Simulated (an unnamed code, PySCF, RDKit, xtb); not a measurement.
**BCPO: from the formula to a structure**

Task: start from the formula BCPO, draw up candidate structures, narrow them down in stages, and characterise the one that lies lowest at 600 K.

The funnel: GFN2-xTB relaxations, single points with a density functional, relaxations at PBE0-D3(BJ)/def2-SVP, harmonic vibrations, and a last energy at a higher level. All values are calculated.

7 further runs of the same task are left out: 7 set aside as unsound or not needed.

## 1. Candidates

All bonding patterns within simple valence rules are listed by program: one Lewis structure each, at most two rings and one unusual centre or charged pair. O–O, O–halogen and N–halogen bonds and N–N–N chains are not drawn. That gives 16 candidates.

c033 B#C[O+]=[P-]; c143 O=BC#P; c194 [C+]#[B-]P=O; c236 b1c2o[p@]1-2; c270 b1c2o[p@@]1-2; c285 B#P=C=O; c362 [B]OC#P; c395 [B-]1=[C+]OP=1; c427 O=c1bp1; c478 [C-]#[P+]B=O; c573 [B]C1=PO1; c694 [B]C1=PO1 (triplet); c838 B#CP=O; c871 O=[C+][B-]#P; c906 [B]OC#P (triplet); c920 O1B2P=C12.

Candidates are built by distance geometry, with a force field where one applies, in up to four conformers (letters a to d). 16 starts with atoms placed at random are added, to find patterns that the rules miss.

## 2. Search with GFN2-xTB

All 32 starts are relaxed the same way. One of them, c700 (atoms placed at random), in full:

File start.xyz:

```xyz
4
c700
C     -0.731860     0.019810    -0.133810
B      0.157480    -0.307980    -1.519740
O      0.980540    -0.484530    -0.094600
P     -0.119580    -1.303800     0.509100
```

Command:

```bash
$ xtb start.xyz --gfn 2 --opt
```

Standard output, cut to the lines that bear on the results:

```text
* xtb version 6.7.1
[...]
          :  # basis functions                  22          :
[...]
          :  # electrons                        18          :
[...]
          :  Hamiltonian                  GFN2-xTB          :
[...]
          :  net charge                          0          :
          :  unpaired electrons                  0          :
[...]
   *** convergence criteria satisfied after 17 iterations ***
[...]
   *** GEOMETRY OPTIMIZATION CONVERGED AFTER 37 ITERATIONS ***
[...]
   *** convergence criteria satisfied after 3 iterations ***
[...]
         ::                     SUMMARY                     ::
         :::::::::::::::::::::::::::::::::::::::::::::::::::::
         :: total energy              -9.943269499985 Eh    ::
         :: gradient norm              0.000892382981 Eh/a0 ::
         :: HOMO-LUMO gap              3.531141192273 eV    ::
         ::.................................................::
         :: SCC energy               -10.087872475846 Eh    ::
         :: -> isotropic ES            0.045194340552 Eh    ::
         :: -> anisotropic ES          0.000630830003 Eh    ::
         :: -> anisotropic XC          0.000701014088 Eh    ::
         :: -> dispersion             -0.002251334888 Eh    ::
         :: repulsion energy           0.144602975861 Eh    ::
         :: add. restraining           0.000000000000 Eh    ::
         :: total charge               0.000000000000 e     ::
         :::::::::::::::::::::::::::::::::::::::::::::::::::::
[...]
         9        2.0000           -0.4190347             -11.4025 (HOMO)
        10                         -0.2892676              -7.8714 (LUMO)
[...]
     #   Z          covCN         q      C6AA      α(0)
     1   6 C        1.835    -0.135    34.983     9.555
     2   5 B        1.705     0.370    33.728    12.238
     3   8 O        0.789    -0.380    21.318     6.189
     4  15 P        0.939     0.146   179.717    24.915
[...]
     #   Z sym  total        # sym  WBO       # sym  WBO       # sym  WBO
 ---------------------------------------------------------------------------
     1   6 C    3.955 --     4 P    2.804     2 B    1.136
     2   5 B    3.425 --     3 O    2.226     1 C    1.136
     3   8 O    2.349 --     2 B    2.226     4 P    0.108
     4  15 P    2.975 --     1 C    2.804     3 O    0.108
 ---------------------------------------------------------------------------
[...]
molecular dipole:
                 x           y           z       tot (Debye)
 q only:       -0.946      -0.356       0.843
   full:       -0.815      -0.310       0.728       2.888
molecular quadrupole (traceless):
[...]
          | TOTAL ENERGY               -9.943269499985 Eh   |
          | GRADIENT NORM               0.000892382981 Eh/α |
          | HOMO-LUMO GAP               3.531141192273 eV   |
           -------------------------------------------------
[...]
```

## 3. What the search left


```
label             start      SMILES after     spin  energy (kcal/mol)           note
 c566  random and drawn            O=BC#P  singlet                0.0               
c478a             drawn            O=BC#P  singlet                0.2  bonds changed
 c498            random            O=BC#P  singlet                0.3               
c871a             drawn      O=[C+][B-]#P  singlet               45.9               
c270a             drawn      O=[C+][B-]#P  singlet               46.1  bonds changed
c236a             drawn      O=[C+][B-]#P  singlet               46.3  bonds changed
c362a             drawn           [B]OC#P  singlet               63.3               
 c522  random and drawn         O1B2P=C12  singlet               80.5               
c838a             drawn            B#CP=O  singlet               91.3               
 c721            random  [P][B]1[C][O]1 ‡  singlet               94.5               
c285a             drawn           B#P=C=O  singlet              105.0               
c906a             drawn  [P][C]1[B][O]1 ‡  triplet              105.8  bonds changed
 c244  random and drawn         b1c2op1-2  singlet              107.2               
c033a             drawn      B#C[O+]=[P-]  singlet              118.9               
 c982  random and drawn         [B]C1=PO1  singlet              120.4               
c694a             drawn         [B]C1=PO1  triplet              124.1               
c194a             drawn      [C+]#[B-]P=O  singlet              124.8               
 c664            random  B#[P+][O+]=[C-2]  singlet              154.9
```

‡ marks the bonded skeleton alone, with all bonds drawn single: no Lewis structure was assigned that passes a check against the bond lengths.

GFN2-xTB has no spin polarisation, so it can't rank spin states and is rough for open shells.

## 4. Single points on the low minima

A choice of the minima (the low ones first, few conformers of a pattern, up to a cap) and the lowest that fell apart get a single point at r2SCAN-D4/def2-SVP on the tight-binding geometry, and one at HF/STO-3G for comparison. The lowest singlets are also tried as triplets at the same geometry (label ending in t). Within 25 kcal/mol but not screened, among others: c498. The first, c566:

File input.yaml:

```yaml
crystal:
  periodic: [false, false, false]
  atoms:
    - {symbol: C, position_ang: [0.202780, 0.661004, -0.211175]}
    - {symbol: B, position_ang: [1.199166, -0.376860, 0.117842]}
    - {symbol: O, position_ang: [2.005155, -1.217536, 0.385943]}
    - {symbol: P, position_ang: [-0.850731, 1.756701, -0.559180]}
basis:
  gaussian:
    orbitals: def2-SVP
hamiltonian:
  xc: r2scan
  dispersion: d4
scf:
  lower_state_search: "off"
```

Command:

```bash
$ dft run input.yaml --threads 1 --pin off --max-ram 2610MiB --events-out events.jsonl --progress --plain --runs-dir runs
```

Standard output, cut to the lines that bear on the results:

```text
Warning: RAYON_NUM_THREADS=1 ignored (pool sized by the plan → 1); use --threads N
Functional definition: r2SCAN
  name "r2SCAN"
[...]
662 factors; their error is unknown
[...]
mean field -13040.37679433 eV, -479.2250081067 hartree, gradient 2.7e-6 eV, S^2 0.000000; 0 other end points of the search recorded, 0 dependent functions left out
reference -13040.37680210 eV, -479.2250083923 hartree; 17, 17 occupied and 43, 43 virtual orbitals, 662 factors
Total energy: -13040.39697389 eV, -479.2257496918 hartree
Checks for a lower state left out: stability, starts, cluster_reference, orbital_swaps, neighbouring_geometries, increment
```

Wall time 1.9 s (1 thread of Intel Xeon at 2.50GHz (Skylake/Cascade Lake), shared host).

Relative energies in kcal/mol, each column from its lowest structure that stays in one piece:

```
 label        SMILES     spin  GFN2-xTB  HF/STO-3G  r2SCAN-D4/def2-SVP
  c566        O=BC#P  singlet       0.0        0.0                 0.0
 c478a        O=BC#P  singlet       0.2        0.4                 0.3
 c871a  O=[C+][B-]#P  singlet      45.9       75.3                39.9
 c270a  O=[C+][B-]#P  singlet      46.1       75.5                39.9
 c566t        O=BC#P  triplet         –          –                72.0
c871at  O=[C+][B-]#P  triplet         –          –                77.1
```

## 5. Third filter: density-functional geometries

3 candidates are relaxed at PBE0-D3(BJ)/def2-SVP (chosen among the lowest in one piece). The first, c566:

input.yaml: that of step 4 with these lines changed.

```diff
@@ -1 +1,4 @@
+basis:
+  gaussian:
+    orbitals: def2-SVP
 crystal:
@@ -7,9 +10,8 @@
     - {symbol: P, position_ang: [-0.850731, 1.756701, -0.559180]}
-basis:
-  gaussian:
-    orbitals: def2-SVP
 hamiltonian:
-  xc: r2scan
-  dispersion: d4
+  xc: pbe0
+  dispersion: d3bj
 scf:
   lower_state_search: "off"
+relax:
+  f_tol: 0.003
```

Command:

```bash
$ dft run input.yaml --threads 1 --pin off --max-ram 2610MiB --events-out events.jsonl --progress --plain --runs-dir runs
```

Standard output, cut to the lines that bear on the results:

```text
Warning: RAYON_NUM_THREADS=1 ignored (pool sized by the plan → 1); use --threads N
[...]
Functional definition: PBE0
  name "PBE0"
[...]
639 factors; integrals over basis functions are off by at most 4.2e-4 eV
[...]
mean field -13035.13664400 eV, -479.0324361340 hartree, gradient 2.9e-6 eV, S^2 0.000000; 0 other end points of the search recorded, 0 dependent functions left out
[...]
reference -13035.13666401 eV, -479.0324368693 hartree; 17, 17 occupied and 43, 43 virtual orbitals, 639 factors
relax step   1: F+E_penalty+E_count = -13035.21290018 eV  Δ(F+E_penalty+E_count) = +0.000e0 eV  max|allowed force component| = 8.961e-1 eV/Å  Δτ_max = 0.0000 Å  (14 SCF iters, accepted)
[...]
relax step   3: F+E_penalty+E_count = -13035.22830816 eV  Δ(F+E_penalty+E_count) = -1.037e-3 eV  max|allowed force component| = 1.270e-2 eV/Å  Δτ_max = 0.0033 Å  (15 SCF iters, accepted)
[...]
relax step   4: F+E_penalty+E_count = -13035.22831024 eV  Δ(F+E_penalty+E_count) = -2.082e-6 eV  max|allowed force component| = 2.618e-3 eV/Å  Δτ_max = 0.0002 Å  (13 SCF iters, accepted)
Total energy: -13035.22833026 eV, -479.0358055418 hartree
Atom 0 at     0.193741     0.670083    -0.214115 Å, force    -0.000200    -0.000429    -0.001284 eV/Å
Atom 1 at     1.199457    -0.377473     0.118388 Å, force     0.000127    -0.000815     0.002618 eV/Å
Atom 2 at     2.013975    -1.226380     0.388522 Å, force    -0.000074     0.000798    -0.001424 eV/Å
Atom 3 at    -0.850802     1.757080    -0.559365 Å, force     0.000147     0.000446     0.000090 eV/Å
Dipole moment:    -0.503332     0.524295    -0.166796 e Å
Checks for a lower state left out: stability, starts, cluster_reference, orbital_swaps, neighbouring_geometries, increment
```

It took 9.9 s on 1 thread of Intel Xeon at 2.50GHz (Skylake/Cascade Lake), shared host.

Energy change by step (eV): 0.0000, -0.0144, -0.0154, -0.0154.

After the run. Bond lengths: C1–B2 1.490 Å, B2–O3 1.207 Å, C1–P4 1.547 Å. Angles: C1–B2–O3 180.0°, B2–C1–P4 180.0°.

## 6. The relaxed candidates

```
label     spin  r2SCAN-D4/def2-SVP (kcal/mol)  PBE0-D3(BJ)/def2-SVP, relaxed (kcal/mol)   time                  note
c478a  singlet                            0.3                                       0.0   15 s  same minimum as c566
 c566  singlet                            0.0                                       0.0  9.9 s                      
c871a  singlet                           39.9                                      41.4   13 s
```

c478a: Bond lengths: C1–B2 1.490 Å, B2–O3 1.207 Å, C1–P4 1.547 Å. Angles: C1–B2–O3 180.0°, B2–C1–P4 180.0°.

c566: Bond lengths: C1–B2 1.490 Å, B2–O3 1.207 Å, C1–P4 1.547 Å. Angles: C1–B2–O3 180.0°, B2–C1–P4 180.0°.

c871a: Bond lengths: C1–B2 1.451 Å, C1–O3 1.145 Å, B2–P4 1.667 Å. Angles: C1–B2–P4 180.0°, B2–C1–O3 180.0°.

## 7. Are they minima? Harmonic frequencies

The lowest few in one piece go on as finalists. Harmonic vibrations at PBE0-D3(BJ)/def2-SVP test each finalist and give the zero-point energy and the thermal terms. The first, c566:

File input.yaml:

```yaml
crystal:
  periodic: [false, false, false]
  atoms:
    - {symbol: C, position_ang: [0.000000, 0.000000, -0.660015]}
    - {symbol: B, position_ang: [0.000000, 0.000000, 0.829749]}
    - {symbol: O, position_ang: [0.000000, 0.000000, 2.036834]}
    - {symbol: P, position_ang: [0.000000, 0.000000, -2.206569]}
basis:
  gaussian:
    orbitals: def2-SVP
hamiltonian:
  xc: pbe0
  dispersion: d3bj
scf:
  lower_state_search: "off"
phonons: {}
```

Command:

```bash
$ dft run input.yaml --threads 1 --pin off --max-ram 2610MiB --events-out events.jsonl --progress --plain --runs-dir runs
```

Standard output, cut to the lines that bear on the results:

```text
Warning: RAYON_NUM_THREADS=1 ignored (pool sized by the plan → 1); use --threads N
[... 2 set-up lines as earlier in the session ...]
[...]
641 factors; integrals over basis functions are off by at most 4.7e-4 eV
[...]
mean field -13035.15217431 eV, -479.0330068623 hartree, gradient 2.5e-6 eV, S^2 0.000000; 0 other end points of the search recorded, 0 dependent functions left out
[...]
reference -13035.15219432 eV, -479.0330075979 hartree; 17, 17 occupied and 43, 43 virtual orbitals, 641 factors
[...]
641 factors; integrals over basis functions are off by at most 4.7e-4 eV
mean field -13035.15216110 eV, -479.0330063770 hartree, gradient 1.6e-6 eV, S^2 0.000000; 0 other end points of the search recorded, 0 dependent functions left out
[...]
reference -13035.15218112 eV, -479.0330071126 hartree; 17, 17 occupied and 43, 43 virtual orbitals, 641 factors
[...]
641 factors; integrals over basis functions are off by at most 4.7e-4 eV
[...]
641 factors; integrals over basis functions are off by at most 4.7e-4 eV
mean field -13035.15200491 eV, -479.0330006370 hartree, gradient 8.4e-7 eV, S^2 0.000000; 0 other end points of the search recorded, 0 dependent functions left out
[...]
reference -13035.15202493 eV, -479.0330013727 hartree; 17, 17 occupied and 43, 43 virtual orbitals, 641 factors
Total energy: -13035.22833174 eV, -479.0358055964 hartree
Atom 0 at     0.000000     0.000000    -0.660015 Å, force     0.000000     0.000000    -0.000137 eV/Å
Atom 1 at     0.000000     0.000000     0.829749 Å, force    -0.000000     0.000000     0.001281 eV/Å
Atom 2 at     0.000000     0.000000     2.036834 Å, force     0.000000    -0.000000    -0.000963 eV/Å
Atom 3 at     0.000000     0.000000    -2.206569 Å, force    -0.000000    -0.000000    -0.000181 eV/Å
Dipole moment:    -0.000000    -0.000000    -0.745688 e Å
Vibrations: 177.45 177.45 515.03 515.03 618.29 1571.57 2099.66 cm⁻¹, zero-point energy 0.351773 eV
Checks for a lower state left out: stability, starts, cluster_reference, orbital_swaps, neighbouring_geometries, increment
```

Wall time 45 s (1 thread of Intel Xeon at 2.50GHz (Skylake/Cascade Lake), shared host).

## 8. Zero-point energy and free-energy terms

At 600 K and 1 atm, ideal gas, rigid rotor and harmonic oscillator:

```
label        SMILES     spin  point group  lowest mode (cm⁻¹)  zero-point (kcal/mol)  G − E (kcal/mol)
 c566        O=BC#P  singlet          C∞v                 177                    8.1             -28.1
c871a  O=[C+][B-]#P  singlet          C∞v                 108                    8.1             -29.1
```

## 9. Last filter: a higher level

Each finalist gets a single point at CCSD(T)/def2-TZVPP.

c566, CCSD(T)/def2-TZVPP:

File input.yaml:

```yaml
basis:
  gaussian: {orbitals: def2-TZVPP}
crystal:
  periodic: [false, false, false]
  atoms:
    - symbol: C
      position_ang: [0.000000, 0.000000, -0.660015]
    - symbol: B
      position_ang: [0.000000, 0.000000, 0.829749]
    - symbol: O
      position_ang: [0.000000, 0.000000, 2.036834]
    - symbol: P
      position_ang: [0.000000, 0.000000, -2.206569]
correlation: {method: ccsd_t, frozen_orbitals: {P: 5, C: 1, O: 1, B: 1}}
magnetization: {spin_polarized: false, initial_magnetization: 0}
```

Command:

```bash
$ dft run input.yaml --threads 1 --pin off --max-ram 2610MiB --events-out events.jsonl --progress --plain --runs-dir runs
```

Standard output, cut to the lines that bear on the results:

```text
Warning: RAYON_NUM_THREADS=1 ignored (pool sized by the plan → 1); use --threads N
Functional definition: HF
  name "HF"
[...]
856 factors; integrals over basis functions are off by at most 1.2e-3 eV
[...]
mean field -13013.10971502 eV, -478.2229614244 hartree, gradient 3.6e-6 eV, S^2 0.000000; 0 other end points of the search recorded, 0 dependent functions left out; unrestricted orbitals would lower it
8 core orbitals not correlated: weight in the atoms' cores, before any rotation towards them, 1.000 or more for the frozen orbitals, at most 0.000 for the correlated occupied ones
reference -13013.10971502 eV, -478.2229614244 hartree; 9, 9 occupied and 118, 118 virtual orbitals, 856 factors
second order -16.51939330 eV of doubles, -0.00000000 eV of singles
cycle   1  -15.88572468 eV  change    6.3e-1 eV  update   1.4e-1
[...]
cycle  12  -16.62344813 eV  change    6.1e-7 eV  update   2.9e-6
perturbative correction -0.99146228 eV, -0.0364355668 hartree
Total energy: -13030.72462543 eV, -478.8702974420 hartree
```

It took 15 s on 1 thread of Intel Xeon at 2.50GHz (Skylake/Cascade Lake), shared host; peak memory 0.49 GiB.

## 10. c871a at CCSD(T)/def2-TZVPP

File input.yaml:

```yaml
basis:
  gaussian:
    orbitals: def2-TZVPP
crystal:
  periodic: [false, false, false]
  atoms:
    - {symbol: C, position_ang: [0.000000, 0.000000, -0.856064]}
    - {symbol: B, position_ang: [0.000000, 0.000000, 0.595102]}
    - {symbol: O, position_ang: [0.000000, 0.000000, -2.000750]}
    - {symbol: P, position_ang: [0.000000, 0.000000, 2.261712]}
correlation:
  method: ccsd_t
  frozen_orbitals: {P: 5, C: 1, O: 1, B: 1}
```

Command:

```bash
$ dft run input.yaml --threads 1 --pin off --max-ram 2610MiB --events-out events.jsonl --progress --plain --runs-dir runs
```

Standard output, cut to the lines that bear on the results:

```text
Warning: RAYON_NUM_THREADS=1 ignored (pool sized by the plan → 1); use --threads N
[... 2 set-up lines as earlier in the session ...]
[...]
850 factors; integrals over basis functions are off by at most 1.3e-3 eV
[...]
mean field -13010.64988924 eV, -478.1325644942 hartree, gradient 2.9e-6 eV, S^2 0.000000; 2 other end points of the search recorded, 0 dependent functions left out; unrestricted orbitals would lower it
8 core orbitals not correlated: weight in the atoms' cores, before any rotation towards them, 1.000 or more for the frozen orbitals, at most 0.000 for the correlated occupied ones
reference -13010.64988924 eV, -478.1325644942 hartree; 9, 9 occupied and 118, 118 virtual orbitals, 850 factors
second order -17.00498471 eV of doubles, -0.00000000 eV of singles
cycle   1  -15.98935430 eV  change     1.0e0 eV  update   1.8e-1
[...]
cycle  12  -16.90249635 eV  change   -5.8e-6 eV  update   5.0e-6
perturbative correction -1.20012783 eV, -0.0441038842 hartree
Total energy: -13028.75251341 eV, -478.7978236623 hartree
```

It took 23 s on 1 thread of Intel Xeon at 2.50GHz (Skylake/Cascade Lake), shared host; peak memory 0.48 GiB.

For c566, c871a the log finds that unrestricted Hartree-Fock orbitals lie lower, a sign to watch the closed-shell reference there.

## 11. Free energies and the winner

Energies in kcal/mol from c566; G adds the thermal terms to the CCSD(T)/def2-TZVPP energy. The columns left of the relaxed level are at the tight-binding geometries.

```
label        SMILES     spin  GFN2-xTB  HF/STO-3G  r2SCAN-D4/def2-SVP  PBE0-D3(BJ)/def2-SVP  HF/def2-TZVPP  MP2/def2-TZVPP  CCSD(T)/def2-TZVPP     G  share at equilibrium     T1
 c566        O=BC#P  singlet       0.0        0.0                 0.0                   0.0            0.0             0.0                 0.0   0.0               100.0 %  0.020
c871a  O=[C+][B-]#P  singlet      45.9       75.3                39.9                  41.4           56.7            45.5                45.5  44.5               < 0.1 %  0.023
```

Lowest found: c566, `O=BC#P`, a singlet of point group C∞v. Bond lengths: C1–B2 1.490 Å, B2–O3 1.207 Å, C1–P4 1.547 Å. Angles: C1–B2–O3 180.0°, B2–C1–P4 180.0°.

```xyz
4

C     0.0000    0.0000   -0.6600
B     0.0000    0.0000    0.8297
O     0.0000    0.0000    2.0368
P     0.0000    0.0000   -2.2066
```

## 12. Density, orbitals and dipole (PBE0/def2-TZVPD)

File input.yaml:

```yaml
crystal:
  periodic: [false, false, false]
  atoms:
    - {symbol: C, position_ang: [0.000000, 0.000000, -0.660015]}
    - {symbol: B, position_ang: [0.000000, 0.000000, 0.829749]}
    - {symbol: O, position_ang: [0.000000, 0.000000, 2.036834]}
    - {symbol: P, position_ang: [0.000000, 0.000000, -2.206569]}
basis:
  gaussian:
    orbitals: def2-TZVPD
hamiltonian:
  xc: {name: PBE0}
output: {forces: true, orbitals: {seedname: orbitals}}
```

Command:

```bash
$ dft run input.yaml --threads 1 --pin off --max-ram 2610MiB --events-out events.jsonl --progress --plain --runs-dir runs
```

Standard output, cut to the lines that bear on the results:

```text
Warning: RAYON_NUM_THREADS=1 ignored (pool sized by the plan → 1); use --threads N
[... 2 set-up lines as earlier in the session ...]
[...]
815 factors; their error is unknown
[...]
mean field -13042.57920374 eV, -479.3059451599 hartree, gradient 4.8e-5 eV, S^2 0.000000; 0 other end points of the search recorded, 0 dependent functions left out
[...]
reference -13042.57923854 eV, -479.3059464387 hartree; 17, 17 occupied and 140, 140 virtual orbitals, 815 factors
Total energy: -13042.57923854 eV, -479.3059464387 hartree
Atom 0 at     0.000000     0.000000    -0.660015 Å, force     0.000000     0.000000    -0.373314 eV/Å
Atom 1 at     0.000000     0.000000     0.829749 Å, force    -0.000000     0.000000    -0.139438 eV/Å
Atom 2 at     0.000000     0.000000     2.036834 Å, force    -0.000000     0.000000    -0.121454 eV/Å
Atom 3 at     0.000000     0.000000    -2.206569 Å, force     0.000000    -0.000000     0.634206 eV/Å
Dipole moment:    -0.000000    -0.000000    -0.824556 e Å
```

Wall time 7.5 s (1 thread of Intel Xeon at 2.50GHz (Skylake/Cascade Lake), shared host).

(Continued in part 2 of 2.)
